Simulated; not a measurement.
# CoSn3: a scan of the volume, part 2 of 3

Aim, for CoSn3: follow energy and moments against volume.

DFT PBEsol, scalar-relativistic, plane waves, PAW. Earlier steps stand in the parts before.

### Step 7. V/V0 = 1.1, start: ferromagnetic

Input file input.yaml:

```yaml
crystal:
  lattice:
    - [4.5396214365, 0.0, 0.0]
    - [0.0, 4.5396214365, 0.0]
    - [0.0, 0.0, 4.5396214365]
  atoms:
    - { symbol: Sn, position: [0.0, 0.5, 0.5] }
    - { symbol: Sn, position: [0.5, 0.0, 0.5] }
    - { symbol: Sn, position: [0.5, 0.5, 0.0] }
    - { symbol: Co, position: [0.0, 0.0, 0.0], spin: 2.0 }
basis:
  ecutwfc: 420
kpoints:
  mp_grid: { grid: [10, 10, 10] }
hamiltonian:
  xc: pbesol
scf:
  occupations: { method: gaussian, width: 0.1 }
  lower_state_search: "off"
output:
  forces: true
  stress: true
  eigenvalues: true
  populations: true
magnetization:
  spin_polarized: true
```

On the command line:

```sh
> dft run input.yaml --threads 1 --pin off --max-ram 2560MiB --backend cpu --events-out ev --progress --plain --runs-dir out
```

Output:

```text
Warning: RAYON_NUM_THREADS=1 ignored (pool sized by the plan → 1); use --threads N
Engine: dft, x86_64-unknown-linux-gnu
Pseudopotentials: kind: paw
Pseudopotential: Sn, paw, valence charge 14, recommended cutoff 420 eV (normal), Sn.paw
Pseudopotential: Co, paw, valence charge 17, recommended cutoff 420 eV (normal), Co.paw
Functional definition: PBEsol
  exchange = pbesol_x
  correlation = pbesol_c
Crystal: 4 atoms, lattice volume = 93.553 Å³
Basis set: ecut = 420 eV, 1839 PW (Γ), exchange–correlation on 64×64×64 points (8 copies of the dense FFT grid, shifted against one another)
Bands: 37, of which v1, the nominal top of the filled ones, is band 30 counted from 1 (29 counted from 0)
Symmetry: 48 space group operations
Space group: Pm-3m (ITA 221), of the structure as read, at distance tolerance 4.5e-5 Å
Magnetic group: BNS 221.92 (UNI 1594), of the structure as read, at distance tolerance 4.5e-5 Å
k-points: 56 of 1000
Non-local potential: Sn, projectors of the file, l = 0: 2, l = 1: 2, l = 2: 2, l = 3: 2
Non-local potential: Co, projectors of the file, l = 0: 3, l = 1: 2, l = 2: 3, l = 3: 1
PAW form: soft (Blöchl's): semilocal exchange-correlation on the pseudo side does not see the compensation charge
PAW frozen core: Sn, regenerated for the run's functional, and the local potential with it (the file was generated under x = pbe(κ = 0.804, μ = 0.2195149727645171), c = pbe(β = 0.06672455060314922))
PAW frozen core: Co, regenerated for the run's functional, and the local potential with it (the file was generated under x = pbe(κ = 0.804, μ = 0.2195149727645171), c = pbe(β = 0.06672455060314922))
PAW one-centre angular grid: Sn, 590 points (default); XC on 64 Gauss nodes
PAW one-centre angular grid: Co, 590 points (default); XC on 64 Gauss nodes
Initial density: superposition of atomic densities (chi_scale 0.1, normalization cell)
Starting moments: Σ|m| = 2 μB on 1 of 4 sites
Initial wavefunctions: pseudopotential atomic-orbital guess
Functional: x = pbesol(κ = 0.804, μ = 0.12345679012345678), c = pbesol(β = 0.046)
SCF iter   1: F=—  HF=-22943.426387 eV  |F-HF|=—  |Δ(HF+E_count)|=         —  Δρ=1.78e-1 (↑3.34e-2 ↓1.78e-1)  dr2=4.14e1  dr2_m=4.69e0  M=0.290 μB ∫|m|=0.367 μB  β_m=0.30  ethr=3.10e-3  ⟨swp⟩=6.9  Hψ=16902  notcnv=0  defer=9
preconditioner: auto → Kerker (q_TF=auto, 2.527 Å⁻¹)  [metal: Δε(μ)=0.020 eV  Ē_g=16.670 eV  σ=0.100 eV  W_gap=0.11  n_scr=26 (ndim 8)  ℏωp=27.4 eV  f_vac=0.000  D(μ)=1.99/eV (n_scr^D=18)]
spin=Collinear: Kerker preconditioning applied to the charge; magnetization (m = ρ↑ − ρ↓) channel mixes plain (no charge-response kernel on spin).
SCF iter   2: F=—  HF=-22943.568633 eV  |F-HF|=—  |Δ(HF+E_count)|=   1.42e-1  Δρ=2.03e-1 (↑8.73e-2 ↓2.03e-1)  dr2=5.90e1  dr2_m=3.07e0  M=2.873 μB ∫|m|=3.000 μB  β_m=1.00  ethr=3.10e-3  ⟨swp⟩=3.1  Hψ=9943  notcnv=0  defer=210
SCF iter   3: F=—  HF=-22940.003423 eV  |F-HF|=—  |Δ(HF+E_count)|=    3.57e0  Δρ=7.05e-2 (↑4.70e-2 ↓7.05e-2)  dr2=1.69e0  dr2_m=2.90e0  M=1.340 μB ∫|m|=1.592 μB  β_m=0.30  ethr=3.10e-3  ⟨swp⟩=2.8  Hψ=9196  notcnv=0  defer=151
SCF iter   4: F=—  HF=-22943.249748 eV  |F-HF|=—  |Δ(HF+E_count)|=    3.25e0  Δρ=1.72e-1 (↑5.35e-2 ↓1.72e-1)  dr2=5.81e1  dr2_m=3.20e0  M=3.587 μB ∫|m|=3.841 μB  β_m=1.00  ethr=2.86e-3  ⟨swp⟩=2.9  Hψ=9392  notcnv=0  defer=199
SCF iter   5: F=—  HF=-22939.357468 eV  |F-HF|=—  |Δ(HF+E_count)|=    3.89e0  Δρ=7.69e-2 (↑7.69e-2 ↓5.70e-2)  dr2=3.56e-1  dr2_m=3.84e0  M=1.969 μB ∫|m|=2.330 μB  β_m=0.30  ethr=2.86e-3  ⟨swp⟩=3.4  Hψ=9391  notcnv=0  defer=165
SCF iter   6: F=—  HF=-22939.851644 eV  |F-HF|=—  |Δ(HF+E_count)|=   4.94e-1  Δρ=6.26e-2 (↑5.45e-2 ↓6.26e-2)  dr2=5.18e-2  dr2_m=2.94e0  M=1.692 μB ∫|m|=2.057 μB  β_m=0.30  ethr=6.03e-4  ⟨swp⟩=1.8  Hψ=6931  notcnv=0  defer=149
SCF iter   7: F=—  HF=-22940.138542 eV  |F-HF|=—  |Δ(HF+E_count)|=   2.87e-1  Δρ=4.47e-2 (↑4.47e-2 ↓2.44e-2)  dr2=3.80e-1  dr2_m=1.02e0  M=1.828 μB ∫|m|=2.204 μB  β_m=0.30  ethr=8.78e-5  ⟨swp⟩=2.0  Hψ=7909  notcnv=0  defer=151
SCF iter   8: F=—  HF=-22940.256471 eV  |F-HF|=—  |Δ(HF+E_count)|=   1.18e-1  Δρ=3.84e-2 (↑3.11e-2 ↓3.84e-2)  dr2=4.96e-2  dr2_m=1.03e0  M=1.607 μB ∫|m|=1.955 μB  β_m=0.30  ethr=8.78e-5  ⟨swp⟩=2.0  Hψ=7060  notcnv=0  defer=166
SCF iter   9: F=—  HF=-22940.340899 eV  |F-HF|=—  |Δ(HF+E_count)|=   8.44e-2  Δρ=3.28e-2 (↑2.24e-2 ↓3.28e-2)  dr2=1.06e-1  dr2_m=6.54e-1  M=1.541 μB ∫|m|=1.875 μB  β_m=0.30  ethr=8.40e-5  ⟨swp⟩=2.0  Hψ=4513  notcnv=0  defer=166
SCF iter  10: F=—  HF=-22940.382638 eV  |F-HF|=—  |Δ(HF+E_count)|=   4.17e-2  Δρ=2.27e-2 (↑1.67e-2 ↓2.27e-2)  dr2=3.57e-2  dr2_m=3.31e-1  M=1.536 μB ∫|m|=1.863 μB  β_m=0.30  ethr=8.40e-5  ⟨swp⟩=1.2  Hψ=3992  notcnv=0  defer=166
Mixer restart at iter 10: flushing history
spin-set hold released at iteration 10 (site moments contracting): the magnetisation degrees of freedom join the quasi-Newton model from the next iteration; the mixer history was flushed
SCF iter  11: F=—  HF=-22940.405782 eV  |F-HF|=—  |Δ(HF+E_count)|=   2.31e-2  Δρ=1.49e-2 (↑1.49e-2 ↓8.84e-3)  dr2=2.63e-2  dr2_m=1.20e-1  M=1.580 μB ∫|m|=1.908 μB  β_m=0.46  ethr=6.06e-5  ⟨swp⟩=2.0  Hψ=6194  notcnv=0  defer=167
SCF iter  12: F=—  HF=-22940.453241 eV  |F-HF|=—  |Δ(HF+E_count)|=   4.75e-2  Δρ=3.04e-2 (↑3.10e-3 ↓3.04e-2)  dr2=6.56e-1  dr2_m=2.32e-1  M=1.375 μB ∫|m|=1.665 μB  β_m=0.18  ethr=4.45e-5  ⟨swp⟩=2.0  Hψ=8206  notcnv=0  defer=178  recentre
SCF iter  13: F=—  HF=-22940.421159 eV  |F-HF|=—  |Δ(HF+E_count)|=   3.21e-2  Δρ=9.38e-3 (↑9.38e-3 ↓6.95e-3)  dr2=3.77e-3  dr2_m=5.67e-2  M=1.536 μB ∫|m|=1.848 μB  β_m=0.62  ethr=4.45e-5  ⟨swp⟩=2.0  Hψ=8446  notcnv=0  defer=178
SCF iter  14: F=—  HF=-22940.432090 eV  |F-HF|=—  |Δ(HF+E_count)|=   1.09e-2  Δρ=1.17e-3 (↑2.03e-4 ↓1.17e-3)  dr2=1.01e-3  dr2_m=3.11e-4  M=1.492 μB ∫|m|=1.761 μB  β_m=0.70  ethr=6.38e-6  ⟨swp⟩=2.1  Hψ=7712  notcnv=0  defer=182
SCF iter  15: F=—  HF=-22940.432121 eV  |F-HF|=—  |Δ(HF+E_count)|=   3.10e-5  Δρ=4.88e-4 (↑1.92e-4 ↓4.88e-4)  dr2=3.30e-4  dr2_m=2.40e-5  M=1.493 μB ∫|m|=1.760 μB  β_m=0.85  ethr=1.72e-6  ⟨swp⟩=1.0  Hψ=4025  notcnv=0  defer=183
SCF iter  16: F=—  HF=-22940.432111 eV  |F-HF|=—  |Δ(HF+E_count)|=   1.08e-5  Δρ=2.29e-4 (↑8.58e-5 ↓2.29e-4)  dr2=8.34e-5  dr2_m=4.55e-6  M=1.489 μB ∫|m|=1.754 μB  β_m=0.93  ethr=5.60e-7  ⟨swp⟩=1.7  Hψ=4179  notcnv=0  defer=183
SCF iter  17: F=—  HF=-22940.432097 eV  |F-HF|=—  |Δ(HF+E_count)|=   1.34e-5  Δρ=1.28e-4 (↑3.71e-5 ↓1.28e-4)  dr2=2.20e-5  dr2_m=1.81e-6  M=1.490 μB ∫|m|=1.755 μB  β_m=0.54  ethr=1.41e-7  ⟨swp⟩=1.0  Hψ=3947  notcnv=0  defer=183
SCF iter  18: F=—  HF=-22940.432096 eV  |F-HF|=—  |Δ(HF+E_count)|=   1.19e-6  Δρ=1.28e-5 (↑3.09e-6 ↓1.28e-5)  dr2=1.58e-7  dr2_m=3.30e-8  M=1.491 μB ∫|m|=1.756 μB  β_m=0.77  ethr=3.72e-8  ⟨swp⟩=1.0  Hψ=3948  notcnv=0  defer=183
SCF iter  19: F=-22940.432096 eV  HF=-22940.432096 eV  |F-HF|=1.04e-9  |Δ(HF+E_count)|=   1.10e-8  Δρ=1.55e-6 (↑1.38e-6 ↓1.55e-6)  dr2=4.81e-9  dr2_m=1.11e-9  M=1.491 μB ∫|m|=1.756 μB  ethr=1.69e-10  ⟨swp⟩=10.1  Hψ=16218  notcnv=0
SCF 1 converged in 19 iterations: F = -22940.432096 eV  dr2 = 4.81e-9
SCF converged after 19 iterations
Magnetization: 1.4910 μB (30.2455 up, 28.7545 down)
Absolute magnetization: 1.7520 μB (∫|ρ↑−ρ↓|, with the PAW one-centre terms)
Spin contamination: 0.1409 ħ² per cell (⟨S²⟩ above its minimum at these occupations)
Per-site moments (μB) at R_I (Å): [(-0.008398218908200417, 1.3241238044796986), (-0.0083982189082004, 1.3241238044796986), (-0.008398218908200694, 1.3241238044796986), (1.5802348990620354, 1.3241238044796986)]
Free energy (F): -22940.432096 eV
Harris-Foulkes:  -22940.432096 eV  (|F-HF|=1.04e-9)
Internal energy: -22940.409471 eV  (E = F + TS)
E sigma→0 (E₀):  -22940.420783 eV
Entropy (-TS):   -0.022625 eV (-5.656 meV/atom)
Fermi energy:    11.469583 eV
--- Per-component energies (eV) ---
  E_band       = -569.320691
  E_kinetic    = 1008.075623
  E_local      = -6093.785037  (includes V_loc(G=0)·N_el)
  E_nonlocal   = 376.199905
  E_hartree    = 3094.685051
  E_xc         = -1292.196344
  E_vxc        = -490.484420  (∫ρ·V_xc dr)
  E_paw        = -13682.205758  (= ΣΔE_a)
  E_vpaw       = -1558.697975  (= ΣTr[D̂ρ^β])
  E_aug_tail   = 0.000064  (compensation charges beyond the density's cutoff)
  E_ewald      = -6352.225914
  E_core_change = 1.042939  (= ΣΔE_core)
  E_smearing   = -0.022625  (= −TS)
  E_closure    = 0.000000  (closes the sum)
  Σ components = -22940.432096   (vs F -22940.432096, Δ=0.00e0)
--- Forces (eV/Å), atoms counted from 1 ---
  atom   1  Sn     0.00000000    -0.00000000    -0.00000000
  atom   2  Sn     0.00000000    -0.00000000     0.00000000
  atom   3  Sn    -0.00000000     0.00000000     0.00000000
  atom   4  Co     0.00000000     0.00000000     0.00000000
  max |Σ_I F_I| component: 6.39e-29 eV/Å
--- Stress (GPa, compression-positive) ---
       -5.174749      -0.000000       0.000000
        0.000000      -5.174749       0.000000
        0.000000       0.000000      -5.174749
  P = ⅓ Tr σ = -5.1747 GPa (-51.747 kbar)
--- Band table (eV; the first three rows and the last of 112) ---
  k-point 0 ↑: bands = ["-83.4848", "-46.9370", "-46.9370", "-46.9370", "-10.1123", "-10.1123", "-10.1123", "-10.0968", "-9.9594", "-9.9594", "-9.8625", "-9.8625", "-9.8625", "-9.8593", "-9.8593", "-9.7547", "-9.7542", "-9.7542", "-9.7542", "0.3199", "6.9306", "6.9306", "8.3009", "8.3009", "8.3009", "9.6307", "9.6307", "9.6307", "10.3701", "10.3701", "11.4259", "14.4341", "14.4341", "14.4341", "15.8535", "15.8535", "15.8535"]
  k-point 1 ↑: bands = ["-83.4848", "-46.9370", "-46.9370", "-46.9370", "-10.1113", "-10.1042", "-10.1042", "-10.0913", "-9.9587", "-9.9548", "-9.8638", "-9.8635", "-9.8628", "-9.8628", "-9.8592", "-9.7632", "-9.7632", "-9.7588", "-9.7541", "0.3923", "6.2591", "6.9792", "8.3489", "8.3489", "8.7806", "9.6313", "9.6553", "9.6553", "10.3010", "10.4439", "11.7530", "14.2035", "14.2592", "14.2592", "15.3722", "15.6592", "15.6592"]
  k-point 2 ↑: bands = ["-83.4848", "-46.9370", "-46.9370", "-46.9370", "-10.1086", "-10.0807", "-10.0807", "-10.0759", "-9.9569", "-9.9415", "-9.8767", "-9.8661", "-9.8639", "-9.8639", "-9.8589", "-9.7891", "-9.7891", "-9.7705", "-9.7541", "0.6076", "5.1889", "7.1195", "8.4718", "8.4718", "9.3219", "9.6330", "9.7517", "9.7517", "10.0969", "10.5809", "12.7621", "13.6133", "13.6133", "13.7427", "14.4398", "15.6423", "15.6423"]
  k-point 55 ↓: bands = ["-81.7515", "-45.2382", "-45.2382", "-45.2382", "-10.0320", "-10.0320", "-10.0320", "-9.9963", "-9.9963", "-9.9963", "-9.9731", "-9.8772", "-9.8772", "-9.8772", "-9.8350", "-9.8350", "-9.7654", "-9.7654", "-9.7654", "4.6607", "4.6607", "4.6607", "6.1814", "7.5433", "7.5433", "7.5433", "10.4532", "11.1851", "11.1851", "11.6826", "11.6826", "11.6826", "18.3838", "18.3838", "18.9268", "18.9268", "18.9268"]
--- Löwdin populations: 4 sites ---
  site symbol       q [e]    m [muB]
     0     Sn     14.0646    -0.0181
     1     Sn     14.0646    -0.0181
     2     Sn     14.0646    -0.0181
     3     Co     16.5508     1.5618
  spilling = 0.004327 (of n_electrons = 59.000000)
```

It took 38 s on 1 thread of Intel Xeon Platinum 8375C at 2.90GHz (Ice Lake), shared host; peak memory 0.59 GiB.

This run gives -5735.1052 eV/atom at zero smearing, pressure -5.17 GPa and no gap on the mesh. Site moments in spheres: Co +1.58 μB; cell moment 1.49 μB.

[end of part 2 of 3]
